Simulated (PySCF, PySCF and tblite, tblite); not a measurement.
# C5H7FSi: a path driven as a shift of bonds, and NMR exchange, part 2 of 2

PySCF and tblite. Atoms count from 0.

### Step 10. Shieldings, saddle of leg 1: PBE0/pcSseg-1 in dimethylsulfoxide

What the job is given:

```
{"job": {"kind": "nmr", "xc": "PBE0", "basis": "pcSseg-1", "solvent": "dimethylsulfoxide", "pop": false}, "charge": 0, "multiplicity": 1}
F     -0.539534    -3.043216    -1.009169
C     -0.422474    -1.852733    -0.438347
C      0.286365    -0.786631    -0.988788
C      0.132301     0.322714    -0.122405
Si     1.139107     1.896363    -0.116769
C     -0.747531    -0.143799     0.984189
C     -1.065020    -1.491572     0.748287
H      0.816976    -0.795080    -1.939561
H     -1.147554     0.604708    -0.015637
H      2.417129     1.704028     0.631854
H      0.347745     2.971964     0.555644
H      1.449675     2.301497    -1.518952
H     -0.947639     0.436320     1.885550
H     -1.719547    -2.124564     1.344104
```

The log of the run:

```text
coarse grid: 12480 points
cycle   1  E = -583.4120843578  dE =  1.072e+00  |g| = 4.752e-01  |ddm| = 3.466e+00
cycle   2  E = -583.4050427360  dE =  7.042e-03  |g| = 5.365e-01  |ddm| = 8.429e-01
cycle   3  E = -583.4577119832  dE = -5.267e-02  |g| = 4.760e-02  |ddm| = 4.258e-01
cycle   4  E = -583.4580580481  dE = -3.461e-04  |g| = 2.410e-02  |ddm| = 5.383e-02
cycle   5  E = -583.4581928339  dE = -1.348e-04  |g| = 4.963e-03  |ddm| = 2.383e-02
cycle   6  E = -583.4581973521  dE = -4.518e-06  |g| = 2.410e-03  |ddm| = 6.057e-03
final grid: 117176 points
cycle   7  E = -583.5043794036  dE = -3.309e-05  |g| = 7.096e-03  |ddm| = 3.579e-02
cycle   8  E = -583.5043697437  dE =  9.660e-06  |g| = 1.002e-02  |ddm| = 1.460e-02
cycle   9  E = -583.5043914278  dE = -2.168e-05  |g| = 9.062e-04  |ddm| = 8.250e-03
cycle  10  E = -583.5043915865  dE = -1.587e-07  |g| = 2.014e-04  |ddm| = 9.458e-04
cycle  11  E = -583.5043915943  dE = -7.831e-09  |g| = 8.488e-05  |ddm| = 2.294e-04
cycle  12  E = -583.5043915958  dE = -1.518e-09  |g| = 2.604e-05  |ddm| = 9.976e-05
cycle  13  E = -583.5043915960  dE = -1.560e-10  |g| = 2.968e-06  |ddm| = 3.160e-05
converged SCF energy = -583.5043915960

GIAO shielding tensors (ppm)
atom      isotropic    diamagn.    paramagn.     s11        s22        s33       span
  0 F      311.824     472.479    -160.655    215.229    295.268    424.975    209.746
  1 C        6.677     254.285    -247.609    -69.495     24.949     64.576    134.071
  2 C       72.146     253.175    -181.029      7.755     52.740    155.943    148.188
  3 C       96.715     259.749    -163.033     26.155     93.978    170.013    143.858
  4 Si     426.480     879.587    -453.107    395.543    420.681    463.217     67.674
  5 C       88.932     254.612    -165.681     15.380     97.617    153.799    138.419
  6 C       73.564     255.941    -182.378     13.010     46.961    160.721    147.711
  7 H       24.797      31.181      -6.384     21.242     26.038     27.111      5.870
  8 H       27.107      26.263       0.844     17.580     24.394     39.347     21.767
  9 H       26.961      27.849      -0.888     23.809     24.661     32.412      8.603
 10 H       26.876      28.108      -1.233     23.236     25.715     31.675      8.440
 11 H       26.717      28.049      -1.332     23.084     25.387     31.681      8.597
 12 H       25.198      31.115      -5.917     21.233     26.162     28.198      6.965
 13 H       24.673      29.979      -5.306     21.614     25.549     26.856      5.242
```

Wall time 17 s (1 thread of Arm Neoverse V1, shared host); peak memory 0.85 GiB.

Key values: HOMO -6.77 eV, LUMO 0.01 eV; dipole 2.84 D.

### Step 11. Shieldings, end: PBE0/pcSseg-1 in dimethylsulfoxide

What the job is given:

```
{"job": {"kind": "nmr", "xc": "PBE0", "basis": "pcSseg-1", "solvent": "dimethylsulfoxide", "pop": false}, "charge": 0, "multiplicity": 1}
F     -0.083581    -2.152900    -1.188085
C      0.006493    -1.009984    -0.526406
C      0.868560     0.071700    -0.979821
C      0.760248     1.110538    -0.113148
Si     1.657256     2.738424    -0.237505
C     -0.215016     0.708077     0.965266
C     -0.642642    -0.676219     0.605730
H      1.488000     0.019297    -1.877354
H     -1.069890     1.408767     1.010338
H      2.502195     2.978984     0.974148
H      0.691457     3.877311    -0.342495
H      2.529043     2.718779    -1.450031
H      0.256689     0.750873     1.964924
H     -1.347639    -1.293288     1.160649
```

The log of the run:

```text
coarse grid: 12480 points
cycle   1  E = -583.4517243195  dE =  9.215e-01  |g| = 4.692e-01  |ddm| = 3.457e+00
cycle   2  E = -583.4349710514  dE =  1.675e-02  |g| = 5.646e-01  |ddm| = 7.842e-01
cycle   3  E = -583.4945121007  dE = -5.954e-02  |g| = 7.016e-02  |ddm| = 4.296e-01
cycle   4  E = -583.4954205597  dE = -9.085e-04  |g| = 3.581e-02  |ddm| = 8.443e-02
cycle   5  E = -583.4957392549  dE = -3.187e-04  |g| = 6.492e-03  |ddm| = 3.251e-02
cycle   6  E = -583.4957465557  dE = -7.301e-06  |g| = 3.150e-03  |ddm| = 7.068e-03
final grid: 117176 points
cycle   7  E = -583.5437175668  dE = -2.670e-05  |g| = 5.727e-03  |ddm| = 3.027e-02
cycle   8  E = -583.5437082424  dE =  9.324e-06  |g| = 8.609e-03  |ddm| = 1.091e-02
cycle   9  E = -583.5437256690  dE = -1.743e-05  |g| = 9.270e-04  |ddm| = 6.685e-03
cycle  10  E = -583.5437258604  dE = -1.914e-07  |g| = 2.469e-04  |ddm| = 9.654e-04
cycle  11  E = -583.5437258746  dE = -1.420e-08  |g| = 7.188e-05  |ddm| = 2.469e-04
cycle  12  E = -583.5437258754  dE = -8.129e-10  |g| = 2.852e-05  |ddm| = 8.082e-05
converged SCF energy = -583.5437258754

GIAO shielding tensors (ppm)
atom      isotropic    diamagn.    paramagn.     s11        s22        s33       span
  0 F      310.474     474.256    -163.782    210.066    300.917    420.438    210.372
  1 C       12.558     251.418    -238.860    -72.719     54.960     55.433    128.152
  2 C       35.190     255.336    -220.146    -70.381     45.146    130.804    201.185
  3 C       38.029     261.139    -223.110    -64.173      5.639    172.621    236.794
  4 Si     427.103     879.206    -452.103    392.110    420.970    468.230     76.120
  5 C      139.650     249.212    -109.563    122.788    142.804    153.357     30.569
  6 C       63.949     257.776    -193.826    -17.569     55.300    154.117    171.685
  7 H       24.103      31.600      -7.497     22.489     22.595     27.225      4.736
  8 H       27.841      29.167      -1.326     22.877     26.848     33.797     10.920
  9 H       26.912      27.222      -0.310     23.694     25.273     31.768      8.074
 10 H       26.906      27.287      -0.382     23.697     25.253     31.767      8.071
 11 H       26.919      27.344      -0.425     23.428     25.946     31.382      7.954
 12 H       27.844      28.977      -1.133     22.880     26.852     33.800     10.921
 13 H       24.863      30.694      -5.831     23.052     25.309     26.228      3.176
```

Wall time 16 s (1 thread of Arm Neoverse V1, shared host); peak memory 0.86 GiB.

This run: HOMO -6.62 eV, LUMO -1.03 eV; dipole 1.73 D.

### Step 12. Barriers, rates and exchange

What the job is given:

```
{"job": {"smiles": "FC1=CC([SiH3])C=C1", "charge": 0, "mult": 1, "motion": "shift", "what": "ring whizzing, 1,2-shift on cyclopentadiene", "atoms": [8, 3, 5], "drives": [{"terms": [["d", [8, 3], 1], ["d", [8, 5], -1]], "neg": true, "n": 14}], "study": "path", "level": {"kind": "nmr", "xc": "PBE0", "basis": "pcSseg-1", "solvent": "dimethylsulfoxide"}, "fields": [270, 360, 900], "first": 2, "seed": 280, "refine": {"xc": "PBE0", "basis": "def2-SVP"}, "kind": "path"}, "charge": 0, "multiplicity": 1}
F      0.708548    -2.160753    -0.685832
C      0.357103    -0.904057    -0.356888
C      0.456042     0.179629    -1.150540
C      0.026040     1.349833    -0.361273
Si     1.609555     2.384571     0.024805
C     -0.430327     0.767828     0.915405
C     -0.187040    -0.558431     0.922052
H      0.807976     0.217769    -2.162997
H     -0.688186     2.004305    -0.854239
H      2.575632     1.520373     0.694044
H      1.210674     3.502477     0.881936
H      2.129847     2.891568    -1.245636
H     -0.858670     1.348440     1.711183
H     -0.367884    -1.261267     1.713695
```

The log of the run:

```text
stationary points (kcal/mol above the start)
  n  kind          group   xTB      DFT    lowest mode
  0  minimum      C1       0.00     0.00      88.5
  1  saddle       C1      28.10    26.66   -1115.0
  2  minimum      Cs       1.77     1.80      47.2

GFN2-xTB energies: T/K, barrier G, reaction G (kcal/mol), k forward, k back (1/s)
 150.00    25.35     1.39   3.65e-25   7.73e-23
 200.00    25.34     1.34   8.55e-16   4.95e-14
 250.00    25.33     1.28   3.72e-10   9.81e-09
 298.15    25.33     1.22   1.67e-06   2.64e-05
 350.00    25.34     1.16    0.00109     0.0116
 400.00    25.36     1.10      0.116      0.934
 500.00    25.41     1.00       81.2        443

PBE0-D3(BJ)/def2-SVP energies: T/K, barrier G, reaction G (kcal/mol), k forward, k back (1/s)
 150.00    23.48     1.19   1.94e-22   2.07e-20
 200.00    23.47     1.13   9.45e-14   3.28e-12
 250.00    23.46     1.08   1.61e-08   2.81e-07
 298.15    23.46     1.02   3.93e-05   0.000439
 350.00    23.47     0.96     0.0161      0.127
 400.00    23.49     0.90       1.22       7.59
 500.00    23.54     0.79        533   2.37e+03

PBE0/pcSseg-1 + D3(BJ), IEF-PCM dimethylsulfoxide energies: T/K, barrier G, reaction G (kcal/mol), k forward, k back (1/s)
 150.00    23.90     1.41   4.64e-23   1.06e-20
 200.00    23.89     1.36   3.23e-14   1.98e-12
 250.00    23.89     1.30   6.81e-09   1.88e-07
 298.15    23.89     1.25   1.91e-05   0.000313
 350.00    23.90     1.18    0.00871     0.0956
 400.00    23.91     1.13      0.715        5.9
 500.00    23.97     1.02        347   1.94e+03
```

Barriers by level (kcal/mol; entropies in cal/(mol K)). Zero-point and thermal terms come from xTB in every row. ΔG‡ leaves symmetry out; the rate counts one path; effective ΔG‡, where given, is the barrier that would give that rate by Eyring's equation alone:

```
                                            level    ΔE‡  with zero-point    ΔH‡  ΔS‡  ΔG‡ (298 K)  ΔE of reaction  k at 298 K (1/s)  effective ΔG‡
                                         GFN2-xTB  28.10            25.39  25.37  0.1        25.33            1.77           1.7e-06          25.33
                             PBE0-D3(BJ)/def2-SVP  26.23            23.52  23.50  0.1        23.46            1.57           3.9e-05          23.46
PBE0/pcSseg-1 + D3(BJ), IEF-PCM dimethylsulfoxide  26.66            23.95  23.92  0.1        23.89            1.80           1.9e-05          23.89
```

Sites that the driver pairs across this motion, and where their lines would merge (no couplings; faster rotations or exchange between molecules can average them sooner):

```
nucleus                          sites: shielding (ppm)  proton frequency (MHz)  spread (Hz)  coalescence (K)  lines at 298 K
    ¹³C                       C3: 142.4; C3 (end): 38.0                     900        23626              581               –
    ¹³C                       C5: 38.6; C5 (end): 139.7                     900        22876              580               –
    ¹³C                        C2: 69.6; C2 (end): 35.2                     900         7792              550               –
   ²⁹Si                    Si4: 407.6; Si4 (end): 427.1                     900         3488              530               –
     ¹H     H8: 27.45; H12: 24.22; H8, H12 (end): 27.84                     900         3259              576               3
    ¹³C                        C6: 53.8; C6 (end): 63.9                     900         2302              520               –
     ¹H                      H7: 25.07; H7 (end): 24.10                     900          874              499               –
     ¹H  H9, H10, H11: 27.49; H9, H10, H11 (end): 26.91                     900          517              488               –
```

Rows that set an atom against itself at the end compare its shielding in the two forms.

### Step 13. What came out

This closing draws on all 2 parts.

| quantity | value |
| --- | --- |
| barrier (PBE0/pcSseg-1 + D3(BJ), IEF-PCM dimethylsulfoxide) | ΔE‡ 26.7, ΔG‡(298 K) 23.9 kcal/mol |
| barrier (GFN2-xTB) | ΔE‡ 28.1 kcal/mol |
| rate at 298 K | 1.9e-05 s⁻¹ |
| end of the path | 1.8 kcal/mol from the start |
| coalescence of ¹H H8 | 576 K at 900 MHz |
| stages that failed or stayed incomplete | 1 |

In words: The barrier is 26.7 kcal/mol at the DFT level (xTB: 28.1); with thermal terms and the count of paths the DFT value gives a rate of 1.9e-05 s⁻¹ at 298 K. An error of 1.4 kcal/mol changes that rate tenfold. The ¹H lines of H8 and its partners, 3259 Hz apart at 900 MHz, merge at 576 K, so by this path alone the exchange at 298 K is slow for them; other paths were not followed. The moving atom is hydrogen and the barrier is narrow, so tunnelling, which is left out, should speed the exchange.
